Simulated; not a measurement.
Debugging a single point in a Gaussian basis of CH3FMoS2, SMILES [CH3][Mo]([F])(=[S])=[S] (the DFT code, driven from Python).

`energy_ch3fmos2.py`
```python
# -*- coding: utf-8 -*-
"""Single point of CH3FMoS2."""

import json

import dft as az


def main():
    mol = (
        az.Crystal.molecule()
        .atom("C", [-0.9883, -0.1258, 0.664])
        .atom("Mo", [0.8299, 0.04, -0.5289])
        .atom("F", [2.0658, -1.3597, 0.0719])
        .atom("S", [0.4791, -0.2301, -2.5202])
        .atom("S", [1.6853, 1.8872, -0.2845])
        .atom("H", [-1.4969, -1.0645, 0.5097])
        .atom("H", [-0.7794, 0.0752, 1.7302])
        .atom("H", [-1.7034, 0.7205, 0.3019])
    )

    job = (
        mol.calculation()
        .basis(gaussian="def2-SVP")
        .functional("HF")
        .hubbard("C", "p", u_eff=4.0)
    )
    out = job.run(threads=1, backend="cpu")
    data = out.report

    print("reference energy %16.6f eV" % data["reference_energy_ev"])
    print("total energy     %16.6f eV" % data["free_energy_ev"])
    print("occupied (up, down):", data["n_occupied"], " virtual:", data["n_virtual"], " frozen:", data["n_frozen"])
    with open("ch3fmos2.json", "w") as handle:
        json.dump({k: data[k] for k in ("free_energy_ev", "reference_energy_ev", "n_occupied", "n_virtual")}, handle, indent=1)


if __name__ == "__main__":
    main()
```

`python energy_ch3fmos2.py` gives:
```text
Traceback (most recent call last):
  File "energy_ch3fmos2.py", line 39, in <module>
    main()
    ~~~~^^
  File "energy_ch3fmos2.py", line 28, in main
    out = job.run(threads=1, backend="cpu")
  ...
dft.RefusalError: invalid value for `basis.gaussian`: such a run doesn't read hamiltonian.hubbard; remove what it names
```
(Library frames cut from the traceback.)

What is wrong, and how is it mended?

The fault: a Hubbard U isn't read in a Gaussian basis. The change:

```diff
--- before
+++ after
@@ -25,3 +25,2 @@
         .functional("HF")
-        .hubbard("C", "p", u_eff=4.0)
     )
```

The mended script runs so:

```console
$ python energy_ch3fmos2.py
reference energy    -27246.532030 eV
total energy        -27246.532030 eV
occupied (up, down): [32, 32]  virtual: [78, 78]  frozen: 0
```

It writes `ch3fmos2.json`:
```json
{
 "free_energy_ev": -27246.532030464656,
 "reference_energy_ev": -27246.532030464656,
 "n_occupied": [
  32,
  32
 ],
 "n_virtual": [
  78,
  78
 ]
}
```

Total energies depend on the basis set; only differences at equal settings carry meaning. The geometry is a force-field or estimated start, not a minimum of this method, and the basis set is short of its limit. def2 sets replace the cores of elements past krypton by effective core potentials. Run time: 3.4 s on 1 thread of Arm Neoverse V1, with other jobs on the host, peak memory 0.3 GiB.

(A comment or docstring line of the script was reworded after the run, the code is as it ran; lines on the test bed's own set-up are left out of the output.)
